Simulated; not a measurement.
# LaN3F: one candidate of a structure search, part 2 of 2

The task: take a trial cell of LaN3F to zero force and stress.

DFT PBE, scalar-relativistic, plane waves, PAW. Earlier steps stand in the parts before.

**4. Another rough relaxation**

The end of the coarse run is made exact in the group found at a tolerance of 0.06 Å and reduced to its primitive cell.

Input file input.yaml:

```yaml
crystal:
  lattice:
    - [3.4495581373, 0.0, 0.0]
    - [0.0, 3.4495581373, 0.0]
    - [0.0, 0.0, 5.1587961963]
  atoms:
    - { symbol: La, position: [0.5, 0.5, 0.3087690516] }
    - { symbol: "N", position: [0.5, 0.5, 0.7921788745] }
    - { symbol: "N", position: [0.5, 0.0, 0.6787991941] }
    - { symbol: "N", position: [0.0, 0.5, 0.6787991941] }
    - { symbol: F, position: [0.0, 0.0, 0.1834537256] }
basis:
  ecutwfc: 420
kpoints:
  mp_grid: { grid: [6, 6, 4] }
hamiltonian:
  xc: pbe
scf:
  occupations: { method: gaussian, width: 0.1 }
  lower_state_search: "off"
output:
  forces: true
  stress: true
  eigenvalues: true
relax:
  adjacent_minimum: "off"
  f_tol: 0.04
  max_steps: 70
  cell: { stress_tol: 0.4 }
```

Command:

```sh
> dft run input.yaml --threads 1 --pin off --max-ram 2560MiB --backend cpu --events-out ev --progress --plain --runs-dir out
```

What it wrote, shortened:

```text
[...]
relax step   4: F+E_penalty+E_count = -8206.55137735 eV  Δ(F+E_penalty+E_count) = -7.314e-4 eV  max|allowed force component| = 9.984e-3 eV/Å  Δτ_max = 0.0000 Å  P = +0.083 GPa  Ω = 61.551 Å³  stress off target by 1.49e-1 GPa  SCF on the basis re-selected at this cell (its energy is not [...]
SCF converged after 6 iterations
Free energy (F): -8206.551377 eV
[...]
E sigma→0 (E₀):  -8206.544340 eV
[...]
  cell:  # Å, volume = 61.5512 Å³
    - [3.451703806296971, 0.0, -6.736570247869952e-33]
    - [0.0, 3.451703806296971, 0.0]
    - [-1.0074505657707344e-32, 0.0, 5.166175738707932]
  atoms:
    - { symbol: La, position: [0.5, 0.5, 0.30890637530621207] }
    - { symbol: N, position: [0.5, 0.5, 0.7934536157170129] }
    - { symbol: N, position: [0.5, 0.0, 0.6775892729762297] }
    - { symbol: N, position: [3.400120506592938e-33, 0.5, 0.6775892729762297] }
    - { symbol: F, position: [-1.9317597623664308e-33, 0.0, 0.18446150292431565] }
```

Run time: 24 s. Hardware: 1 thread of Intel Xeon at 2.70GHz, shared host; peak memory 0.4 GiB.

**5. Relaxation on the finer mesh**

The end of the coarse run is made exact in the group found at a tolerance of 0.06 Å and reduced to its primitive cell.

Input file input.yaml:

```yaml
crystal:
  lattice:
    - [3.4517038063, 0.0, 0.0]
    - [0.0, 3.4517038063, 0.0]
    - [0.0, 0.0, 5.1661757387]
  atoms:
    - { symbol: La, position: [0.5, 0.5, 0.3089063753] }
    - { symbol: "N", position: [0.5, 0.5, 0.7934536157] }
    - { symbol: "N", position: [0.5, 0.0, 0.677589273] }
    - { symbol: "N", position: [0.0, 0.5, 0.677589273] }
    - { symbol: F, position: [0.0, 0.0, 0.1844615029] }
basis:
  ecutwfc: 420
kpoints:
  mp_grid: { grid: [12, 12, 8] }
hamiltonian:
  xc: pbe
scf:
  occupations: { method: gaussian, width: 0.1 }
output:
  forces: true
  stress: true
  eigenvalues: true
  write_density: true
  write_potential: true
  elf: true
  volumetric_format: npy
relax:
  adjacent_minimum: "off"
  f_tol: 0.01
  max_steps: 80
  cell: { stress_tol: 0.05 }
```

Command:

```sh
> dft run input.yaml --threads 1 --pin off --max-ram 2560MiB --backend cpu --events-out ev --progress --plain --runs-dir out
```

What it wrote:

```text
Warning: RAYON_NUM_THREADS=1 ignored (pool sized by the plan → 1); use --threads N
[... 10 set-up lines as earlier in the session ...]
Crystal: 5 atoms, lattice volume = 61.551 Å³
Basis set: ecut = 420 eV, 1221 PW (Γ), exchange–correlation on 48×48×72 points (8 copies of the dense FFT grid, shifted against one another)
Bands: 22, of which v1, the nominal top of the filled ones, is band 17 counted from 1 (16 counted from 0)
[... 2 set-up lines as earlier in the session ...]
k-points: 140 of 1152 (time reversal used)
[... 10 set-up lines as earlier in the session ...]
SCF iter   1: F=—  HF=-8206.577484 eV  |F-HF|=—  |Δ(HF+E_count)|=         —  Δρ=7.84e-3  dr2=2.10e-2  ethr=1.77e-3  ⟨swp⟩=4.0  Hψ=13430  notcnv=0
preconditioner: auto → Kerker (q_TF=auto, 2.459 Å⁻¹)  [metal: Δε(μ)=0.060 eV  Ē_g=11.796 eV  σ=0.100 eV  W_gap=0.33  n_scr=16 (ndim 8)  ℏωp=26.4 eV  f_vac=0.000  D(μ)=1.04/eV (n_scr^D=2)]
SCF iter   2: F=—  HF=-8206.576847 eV  |F-HF|=—  |Δ(HF+E_count)|=   6.37e-4  Δρ=4.23e-3  dr2=7.25e-3  ethr=6.37e-5  ⟨swp⟩=1.1  Hψ=4223  notcnv=0
SCF iter   3: F=—  HF=-8206.576978 eV  |F-HF|=—  |Δ(HF+E_count)|=   1.31e-4  Δρ=7.73e-4  dr2=4.83e-4  ethr=2.20e-5  ⟨swp⟩=2.9  Hψ=5802  notcnv=0
SCF iter   4: F=—  HF=-8206.577016 eV  |F-HF|=—  |Δ(HF+E_count)|=   3.78e-5  Δρ=4.16e-4  dr2=1.38e-4  ethr=1.46e-6  ⟨swp⟩=2.0  Hψ=4705  notcnv=0
SCF iter   5: F=—  HF=-8206.577020 eV  |F-HF|=—  |Δ(HF+E_count)|=   3.66e-6  Δρ=1.34e-4  dr2=1.47e-5  ethr=4.18e-7  ⟨swp⟩=2.0  Hψ=5096  notcnv=0
SCF iter   6: F=—  HF=-8206.576999 eV  |F-HF|=—  |Δ(HF+E_count)|=   2.14e-5  Δρ=5.18e-5  dr2=2.24e-6  ethr=4.44e-8  ⟨swp⟩=2.0  Hψ=4807  notcnv=0  defer=17
SCF iter   7: F=—  HF=-8206.576999 eV  |F-HF|=—  |Δ(HF+E_count)|=   5.22e-7  Δρ=1.81e-5  dr2=3.42e-7  ethr=6.79e-9  ⟨swp⟩=2.1  Hψ=4221  notcnv=0  defer=26
SCF iter   8: F=-8206.576999 eV  HF=-8206.576999 eV  |F-HF|=4.23e-9  |Δ(HF+E_count)|=   7.18e-8  Δρ=6.45e-6  dr2=3.69e-8  ethr=3.03e-10  ⟨swp⟩=12.0  Hψ=21954  notcnv=0
SCF 1 converged in 8 iterations: F = -8206.576999 eV  dr2 = 3.69e-8
relax step   1: F+E_penalty+E_count = -8206.57699915 eV  Δ(F+E_penalty+E_count) = +0.000e0 eV  max|allowed force component| = 4.432e-2 eV/Å  Δτ_max = 0.0000 Å  P = -0.176 GPa  Ω = 61.551 Å³  (8 SCF iters, dr2 threshold 1.00e-7 eV, accepted)
Crystal: 5 atoms, lattice volume = 61.484 Å³
Initial density: handed on by an earlier stage of this run
Initial wavefunctions: those handed on with the density
iter 1 solved again at ethr=1.09e-5 eV; its pass at ethr=3.10e-3 eV (dr2=3.60e-3 eV) is discarded
SCF iter   1: F=—  HF=-8206.578051 eV  |F-HF|=—  |Δ(HF+E_count)|=         —  Δρ=2.04e-3  dr2=3.23e-3  ethr=1.09e-5  ⟨swp⟩=2.4  Hψ=20055  notcnv=0
preconditioner: auto → Kerker (q_TF=auto, 2.460 Å⁻¹)  [metal: Δε(μ)=0.032 eV  Ē_g=11.776 eV  σ=0.100 eV  W_gap=0.18  n_scr=16 (ndim 8)  ℏωp=26.4 eV  f_vac=0.000  D(μ)=1.09/eV (n_scr^D=2)]
SCF iter   2: F=—  HF=-8206.577574 eV  |F-HF|=—  |Δ(HF+E_count)|=   4.78e-4  Δρ=8.39e-4  dr2=6.87e-4  ethr=9.79e-6  ⟨swp⟩=2.1  Hψ=3518  notcnv=0
SCF iter   3: F=—  HF=-8206.577415 eV  |F-HF|=—  |Δ(HF+E_count)|=   1.58e-4  Δρ=2.38e-4  dr2=1.29e-4  ethr=2.08e-6  ⟨swp⟩=2.5  Hψ=4383  notcnv=0
SCF iter   4: F=—  HF=-8206.577368 eV  |F-HF|=—  |Δ(HF+E_count)|=   4.70e-5  Δρ=1.13e-4  dr2=1.47e-5  ethr=3.90e-7  ⟨swp⟩=2.0  Hψ=4403  notcnv=0
SCF iter   5: F=—  HF=-8206.577367 eV  |F-HF|=—  |Δ(HF+E_count)|=   1.30e-6  Δρ=9.02e-5  dr2=3.93e-6  ethr=4.47e-8  ⟨swp⟩=2.0  Hψ=5142  notcnv=0
SCF iter   6: F=-8206.577367 eV  HF=-8206.577367 eV  |F-HF|=9.46e-8  |Δ(HF+E_count)|=   3.68e-7  Δρ=2.14e-5  dr2=2.51e-7  ethr=1.50e-9  ⟨swp⟩=9.8  Hψ=25070  notcnv=0
SCF 2 converged in 6 iterations: F = -8206.577367 eV  dr2 = 2.51e-7
relax step   2: F+E_penalty+E_count = -8206.57736667 eV  Δ(F+E_penalty+E_count) = -3.675e-4 eV  max|allowed force component| = 8.824e-2 eV/Å  Δτ_max = 0.0060 Å  P = -0.090 GPa  Ω = 61.484 Å³  energy of the carried Pulay correction = +2.538e-4 eV  (6 SCF iters, dr2 threshold 4.96e-7 eV, accepted)
Crystal: 5 atoms, lattice volume = 61.504 Å³
iter 1 solved again at ethr=2.19e-6 eV; its pass at ethr=3.10e-3 eV (dr2=7.21e-4 eV) is discarded
SCF iter   1: F=—  HF=-8206.577793 eV  |F-HF|=—  |Δ(HF+E_count)|=         —  Δρ=1.08e-3  dr2=6.66e-4  ethr=2.19e-6  ⟨swp⟩=2.6  Hψ=19658  notcnv=0
preconditioner: auto → Kerker (q_TF=auto, 2.459 Å⁻¹)  [metal: Δε(μ)=0.038 eV  Ē_g=11.782 eV  σ=0.100 eV  W_gap=0.21  n_scr=16 (ndim 8)  ℏωp=26.4 eV  f_vac=0.000  D(μ)=1.10/eV (n_scr^D=2)]
SCF iter   2: F=—  HF=-8206.577684 eV  |F-HF|=—  |Δ(HF+E_count)|=   1.09e-4  Δρ=4.79e-4  dr2=1.39e-4  ethr=2.02e-6  ⟨swp⟩=2.1  Hψ=3525  notcnv=0
SCF iter   3: F=—  HF=-8206.577635 eV  |F-HF|=—  |Δ(HF+E_count)|=   4.91e-5  Δρ=1.12e-4  dr2=2.17e-5  ethr=4.20e-7  ⟨swp⟩=2.1  Hψ=3954  notcnv=0
SCF iter   4: F=—  HF=-8206.577629 eV  |F-HF|=—  |Δ(HF+E_count)|=   5.93e-6  Δρ=5.09e-5  dr2=3.61e-6  ethr=6.58e-8  ⟨swp⟩=2.1  Hψ=4287  notcnv=0
SCF iter   5: F=—  HF=-8206.577628 eV  |F-HF|=—  |Δ(HF+E_count)|=   6.22e-7  Δρ=3.87e-5  dr2=8.28e-7  ethr=1.09e-8  ⟨swp⟩=2.0  Hψ=5113  notcnv=0
SCF iter   6: F=-8206.577628 eV  HF=-8206.577628 eV  |F-HF|=1.10e-8  |Δ(HF+E_count)|=   7.43e-8  Δρ=1.15e-5  dr2=7.10e-8  ethr=1.52e-9  ⟨swp⟩=10.4  Hψ=23105  notcnv=0
SCF 3 converged in 6 iterations: F = -8206.577628 eV  dr2 = 7.10e-8
relax step   3: F+E_penalty+E_count = -8206.57762839 eV  Δ(F+E_penalty+E_count) = -2.617e-4 eV  max|allowed force component| = 1.508e-2 eV/Å  Δτ_max = 0.0050 Å  P = -0.039 GPa  Ω = 61.504 Å³  energy of the carried Pulay correction = +1.776e-4 eV  (6 SCF iters, dr2 threshold 5.00e-7 eV, accepted)
[... 11 lines left out ...]
relax step   4: F+E_penalty+E_count = -8206.57756782 eV  Δ(F+E_penalty+E_count) = +6.058e-5 eV  max|allowed force component| = 2.274e-2 eV/Å  Δτ_max = 0.0014 Å  P = -0.055 GPa  Ω = 61.517 Å³  energy of the carried Pulay correction = +1.289e-4 eV  (6 SCF iters, dr2 threshold 1.42e-8 eV, rejected (line search))
[... 12 lines left out ...]
relax step   5: F+E_penalty+E_count = -8206.57767799 eV  Δ(F+E_penalty+E_count) = -4.960e-5 eV  max|allowed force component| = 5.351e-3 eV/Å  Δτ_max = 0.0008 Å  P = -0.018 GPa  Ω = 61.495 Å³  energy of the carried Pulay correction = +2.132e-4 eV  (8 SCF iters, accepted)
[... 16 lines left out ...]
relax step   6: F+E_penalty+E_count = -8206.57758879 eV  Δ(F+E_penalty+E_count) = +8.920e-5 eV  max|allowed force component| = 5.415e-3 eV/Å  Δτ_max = 0.0000 Å  P = -0.019 GPa  Ω = 61.495 Å³  stress off target by 1.13e-1 GPa  SCF on the basis re-selected at this cell (its energy is not comparable with the rows above)  (8 SCF iters)
[... 11 lines left out ...]
relax step   7: F+E_penalty+E_count = -8206.57757569 eV  Δ(F+E_penalty+E_count) = +1.310e-5 eV  max|allowed force component| = 3.811e-4 eV/Å  Δτ_max = 0.0015 Å  P = +0.005 GPa  Ω = 61.495 Å³  energy of the carried Pulay correction = -4.574e-5 eV  (6 SCF iters, dr2 threshold 3.18e-8 eV, accepted)
iter 1 solved again at ethr=2.64e-8 eV; its pass at ethr=3.10e-3 eV (dr2=8.72e-6 eV) is discarded
SCF iter   1: F=—  HF=-8206.577659 eV  |F-HF|=—  |Δ(HF+E_count)|=         —  Δρ=8.28e-6  dr2=1.52e-8  ethr=2.64e-8  ⟨swp⟩=3.7  Hψ=23295  notcnv=0
preconditioner: auto → Kerker (q_TF=auto, 2.459 Å⁻¹)  [metal: Δε(μ)=0.042 eV  Ē_g=11.784 eV  σ=0.100 eV  W_gap=0.23  n_scr=16 (ndim 8)  ℏωp=26.4 eV  f_vac=0.000  D(μ)=1.10/eV (n_scr^D=2)]
SCF iter   2: F=—  HF=-8206.577647 eV  |F-HF|=—  |Δ(HF+E_count)|=   1.14e-5  Δρ=4.16e-6  dr2=6.42e-9  ethr=4.62e-11  ⟨swp⟩=3.2  Hψ=6369  notcnv=0
SCF iter   3: F=—  HF=-8206.577647 eV  |F-HF|=—  |Δ(HF+E_count)|=   5.26e-9  Δρ=1.74e-6  dr2=2.62e-9  ethr=1.94e-11  ⟨swp⟩=2.0  Hψ=4692  notcnv=0
SCF iter   4: F=—  HF=-8206.577647 eV  |F-HF|=—  |Δ(HF+E_count)|=   1.37e-9  Δρ=5.93e-7  dr2=4.65e-10  ethr=7.95e-12  ⟨swp⟩=2.6  Hψ=5301  notcnv=0
iter 5 did not close the SCF: its close was put off for the readings that it lacked (scf_convergence_deferred on its scf_iter line)
SCF iter   5: F=-8206.577647 eV  HF=-8206.577647 eV  |F-HF|=1.46e-11  |Δ(HF+E_count)|=  7.28e-12  Δρ=2.92e-7  dr2=4.92e-11  ethr=1.41e-12  ⟨swp⟩=2.0  Hψ=4353  notcnv=0
SCF iter   6: F=-8206.577647 eV  HF=-8206.577647 eV  |F-HF|=1.82e-12  |Δ(HF+E_count)|=  5.46e-12  Δρ=8.26e-8  dr2=5.06e-12  ethr=1.00e-12  ⟨swp⟩=5.1  Hψ=14740  notcnv=0
SCF 8 converged in 6 iterations: F = -8206.577647 eV  dr2 = 5.06e-12
relax step   8: F+E_penalty+E_count = -8206.57764720 eV  Δ(F+E_penalty+E_count) = -7.151e-5 eV  max|allowed force component| = 3.535e-4 eV/Å  Δτ_max = 0.0000 Å  P = +0.006 GPa  Ω = 61.495 Å³  stress off target by 1.27e-2 GPa  SCF on the basis re-selected at this cell (its energy is not comparable with the rows above)  (6 SCF iters)
basis re-selected at this cell: Δ(F+E_penalty+E_count) = -7.151e-5 eV, ΔP = +0.001 GPa vs the last step (what re-selecting the basis moved, of the pressure what is left beyond the Pulay correction that the steps carried, after the strain that the cell walked since its last selection, with what the two solves' SCF thresholds leave and, on support functions, any second-order correction that the steps lacked; it is no measure of the basis error at this ecutwfc). This SCF's stress stands 1.27e-2 GPa from its target on what of the cell is left free (relax.cell.stress_tol is 5.00e-2 GPa) and its largest allowed force component is 3.53e-4 eV/Å (relax.f_tol is 1.00e-2 eV/Å): within both
SCF converged after 6 iterations
Free energy (F): -8206.577647 eV
Harris-Foulkes:  -8206.577647 eV  (|F-HF|=1.82e-12)
Internal energy: -8206.572168 eV  (E = F + TS)
E sigma→0 (E₀):  -8206.574908 eV
Entropy (-TS):   -0.005479 eV (-1.096 meV/atom)
Fermi energy:    10.001558 eV
--- Per-component energies (eV) ---
  E_band       = -29.173130
  E_kinetic    = 768.890423
  E_local      = -1326.279179  (includes V_loc(G=0)·N_el)
  E_nonlocal   = 310.744098
  E_hartree    = 436.903884
  E_xc         = -395.577030
  E_vxc        = -473.809598  (∫ρ·V_xc dr)
  E_paw        = -5994.814529  (= ΣΔE_a)
  E_vpaw       = -182.528914  (= ΣTr[D̂ρ^β])
  E_aug_tail   = 0.002304  (compensation charges beyond the density's cutoff)
  E_ewald      = -2006.442139
  E_smearing   = -0.005479  (= −TS)
  E_closure    = 0.000000  (closes the sum)
  Σ components = -8206.577647   (vs F -8206.577647, Δ=0.00e0)
--- Forces (eV/Å), atoms counted from 1 ---
  atom   1  La     0.00000000     0.00000000    -0.00023146
  atom   2  N      0.00000000     0.00000000     0.00035393
  atom   3  N      0.00000000     0.00000000    -0.00012261
  atom   4  N     -0.00000000     0.00000000    -0.00012261
  atom   5  F     -0.00000000     0.00000000     0.00012510
  max |Σ_I F_I| component: 2.36e-6 eV/Å
--- Stress (GPa, compression-positive) ---
        0.003205       0.000000      -0.000000
        0.000000       0.003205       0.000000
       -0.000000       0.000000       0.012692
  P = ⅓ Tr σ = 0.0064 GPa (0.064 kbar)
--- Band table (eV; the first three rows and the last of 140) ---
  k-point 0: bands = ["-22.2683", "-14.3409", "-8.6544", "-5.5682", "-5.4441", "-5.4441", "-1.5139", "0.9904", "3.2455", "3.2455", "4.2635", "4.2635", "4.3429", "7.7356", "8.2497", "9.1123", "10.2661", "10.2661", "11.1793", "13.0328", "13.0505", "13.0505"]
  k-point 1: bands = ["-22.2674", "-14.3418", "-8.7356", "-5.4421", "-5.4421", "-5.4022", "-1.5126", "0.9261", "3.2119", "3.2119", "4.2842", "4.2842", "4.3219", "7.4688", "8.2003", "9.2374", "10.2725", "10.2725", "11.2580", "12.9934", "12.9934", "13.0322"]
  k-point 2: bands = ["-22.2653", "-14.3440", "-8.9085", "-5.4373", "-5.4373", "-5.0094", "-1.5094", "0.7549", "3.1358", "3.1358", "4.2405", "4.3287", "4.3287", "7.0504", "8.0898", "9.3448", "10.2862", "10.2862", "11.4404", "12.9028", "12.9028", "13.0305"]
  k-point 139: bands = ["-21.8231", "-14.4868", "-7.1787", "-7.0264", "-7.0264", "-3.7159", "-3.7159", "-3.4252", "3.8662", "4.4096", "4.4096", "5.3826", "6.0822", "6.9538", "6.9538", "10.6701", "12.2222", "12.3290", "12.3290", "12.6820", "12.6820", "12.9648"]
--- Relaxed structure (6 steps of the walk, 5 accepted, 2 SCFs on fresh bases) ---
  F+E_penalty+E_count = -8206.57764720 eV   max|allowed force component| = 3.535e-4 eV/Å   (the final SCF, on the basis selected at the relaxed cell)
  cell:  # Å, volume = 61.4949 Å³
    - [3.4452847211096933, 0.0, -2.357164924164814e-33]
    - [0.0, 3.4452847211096933, 0.0]
    - [-3.5279760161079405e-33, 0.0, 5.1807027363399385]
  atoms:
    - { symbol: La, position: [0.5, 0.5, 0.30983710805353265] }
    - { symbol: N, position: [0.5, 0.5, 0.7936217031637874] }
    - { symbol: N, position: [0.5, 0.0, 0.6772681614969069] }
    - { symbol: N, position: [4.050825963320239e-33, 0.5, 0.6772681614969069] }
    - { symbol: F, position: [-1.69621362651426e-33, 0.0, 0.1840049056888661] }
```

Wall time 3.2 min (1 thread of Intel Xeon at 2.70GHz, shared host); peak memory 0.54 GiB.

The steps of the relaxation:

```csv
step,energy from step 1 (eV/cell),largest force component (eV/Å),pressure (GPa),volume (Å³)
1,0.0000,0.0443,-0.18,61.55
2,-0.0004,0.0882,-0.09,61.48
3,-0.0006,0.0151,-0.04,61.50
4,-0.0006,0.0227,-0.05,61.52
5,-0.0007,0.0054,-0.02,61.49
6,-0.0006,0.0054,-0.02,61.49
7,-0.0006,0.0004,0.01,61.49
8,-0.0006,0.0004,0.01,61.49
```

Step 1 is the start. Steps 6, 8 each repeat the geometry before them on a plane-wave basis chosen anew, so the energy can jump there without any move. Step 4 was tried and not accepted.

|  | before | after | change |
| --- | --- | --- | --- |
| a (Å) | 3.452 | 3.445 | -0.2 % |
| b (Å) | 3.452 | 3.445 | -0.2 % |
| c (Å) | 5.166 | 5.181 | +0.3 % |
| volume (Å³/atom) | 12.31 | 12.30 | -0.1 % |
| shortest distance (Å) | 1.827 | 1.825 | -0.1 % |
| space group (0.01 Å) | P4mm | P4mm | same |

The run keeps the 8 symmetry operations of the start, so it could not have lowered the symmetry.

Density in a lattice plane of the grid's cell (edges 3.45 and 5.18 Å, at 0.500 of the third edge), which holds La and N.

Ten even steps from '0' (0.03 e/Å³) to '9' (4.21 e/Å³):
```
0000001121100000
0000012454210000
1000124898421000
3221125787521122
7632124787421236
8752113454311257
9752111222111257
7631100010001136
3211000000000112
1100001111100001
0000122333221000
0001233333332100
0001233333332100
0001233333332100
0001233333332100
0000123333321000
0000012232210000
0000000111000000
0000000000000000
0000000000000000
```
Columns run along the first of these edges and rows up along the second, over one cell in 16 and 20 even steps from the bottom left corner. Atoms in the plane (fractional): La at (0.50, 0.31), N at (0.50, 0.79), N at (0.00, 0.68).

ELF in the same plane.

Ten even steps from '0' (0.01) to '9' (0.94):
```
1101368999863101
5422479999974224
8753478878874357
9975576313675579
7886577545775688
2366568888865663
2466446888644664
8886322343223688
9985211222112589
9852135676531258
5422578888875224
2124788656887421
0026885101588620
0037884000488730
0026886313688620
0015888777888510
0002578888875200
0000235666532000
0000011222110000
0000123454321000
```
Columns run along the first of these edges and rows up along the second, over one cell in 16 and 20 even steps from the bottom left corner. Atoms in the plane (fractional): La at (0.50, 0.31), N at (0.50, 0.79), N at (0.00, 0.68).

Both are smooth fields of the valence electrons: close to the nuclei they are not physical.

Outside the cores ELF peaks at 0.94 beside N, off the lines to its neighbours, 0.7 Å from N; 0.94 in the shell around N, 0.7 Å from N; 0.83 in the shell around F, 0.6 Å from F.

**6. Changed: ecutwfc 29.4 Ry, dr2_threshold 1.0e-05, scf.algorithm density_mixing**

Input file input.yaml:

```yaml
crystal:
  lattice:
    - [3.4452847211, 0.0, 0.0]
    - [0.0, 3.4452847211, 0.0]
    - [0.0, 0.0, 5.1807027363]
  atoms:
    - { symbol: La, position: [0.5, 0.5, 0.3098371081] }
    - { symbol: "N", position: [0.5, 0.5, 0.7936217032] }
    - { symbol: "N", position: [0.5, 0.0, 0.6772681615] }
    - { symbol: "N", position: [0.0, 0.5, 0.6772681615] }
    - { symbol: F, position: [0.0, 0.0, 0.1840049057] }
basis:
  ecutwfc: "29.4 Ry"
kpoints:
  mp_grid: { grid: [12, 12, 8] }
hamiltonian:
  xc: pbe
scf:
  occupations: { method: gaussian, width: 0.1 }
  convergence: { dr2_threshold: 1.0e-05 }
  algorithm: density_mixing
output:
  forces: true
  eigenvalues: true
  stress: true
```

Command:

```sh
> dft run input.yaml --threads 1 --pin off --max-ram 2560MiB --backend cpu --events-out ev --progress --plain --runs-dir out
```

What it wrote, shortened:

```text
Warning: basis.ecutwfc = 400.00737781602356 eV is below the records' recommended 420 eV, and the density's cutoff is lower with it unless basis.ecutrho_ratio is high enough to keep the records' density cutoff: compare with a run at a higher cutoff
Warning: scf.convergence.dr2_threshold = 1e-5 eV is looser than this run's default, which is 1e-7 eV or tighter. The error in the forces grows as the threshold's square root, so leave the key out unless less accurate forces are enough
Warning: output.stress: scf.convergence.dr2_threshold = 1e-5 eV is looser than the 5e-10 eV advised for a printed stress (1e-10 eV for each atom of the cell: 5). What an SCF threshold leaves in a stress goes as its square root, and in the free energy as the threshold itself, and one [...]
Warning: RAYON_NUM_THREADS=1 ignored (pool sized by the plan → 1); use --threads N
[...]
SCF converged after 6 iterations
Free energy (F): -8206.551644 eV
[...]
E sigma→0 (E₀):  -8206.548908 eV
Entropy (-TS):   -0.005473 eV (-1.095 meV/atom)
Fermi energy:    10.001113 eV
[...]
--- Forces (eV/Å), atoms counted from 1 ---
  atom   1  La     0.00000000     0.00000000     0.00002252
  atom   2  N     -0.00000000     0.00000000     0.00457036
  atom   3  N      0.00000000     0.00000000    -0.00324131
  atom   4  N     -0.00000000     0.00000000    -0.00324131
  atom   5  F     -0.00000000     0.00000000     0.00099216
[...]
--- Stress (GPa, compression-positive) ---
        0.028180       0.000000      -0.000000
        0.000000       0.028180       0.000000
       -0.000000       0.000000       0.010195
  P = ⅓ Tr σ = 0.0222 GPa (0.222 kbar)
--- Band table (eV; the first three rows and the last of 140) ---
[... band rows left out ...]
[...]
```

Run time: 18 s. Hardware: 1 thread of Intel Xeon at 2.70GHz, shared host; peak memory 0.48 GiB.

```csv
run,ending,energy change,pressure (GPa),gap (eV),force (eV/Å),cycles,time
step 5,converged,0,0.0,0.00,0.00,-,3.2 min
variant,converged,+5.2 meV/atom,0.0,0.00,0.00,6,18 s
```

Changing the cutoff, convergence setting and solver moves the energy by +5.2 meV/atom. The lower cutoff gives the higher energy: the smaller basis describes the state less well. The log warns that the cutoff is under what these potentials recommend, so the shift is basis error. The variant is not converged in its settings.

**7. Summary of results**

What follows sums up all 2 parts. Changes of volume or cell count from the first structure of part 1.

| quantity | value |
| --- | --- |
| symmetry at the end (tolerance 0.05 Å) | space group P4mm (No. 99) |
| conventional cell | a = 3.445 Å, b = 3.445 Å, c = 5.181 Å, α = 90.00°, β = 90.00°, γ = 90.00° |
| volume | 12.30 Å³/atom |
| energy over the elements (uncorrected; H, N, O, F and Cl as molecules) | +0.23 eV/atom |
| gap on the mesh | none (metal) |

The space group P4mm (No. 99) is kept, and the volume per atom grows by 2.8 % from the first guess. With a positive formation energy it can't be a ground state. No finished test with a distortion of lower symmetry is shown, so the end may be a saddle point. Spin-orbit coupling is left out for La. The final runs have no spin polarisation, so no magnetic state was tried and one may lie lower.
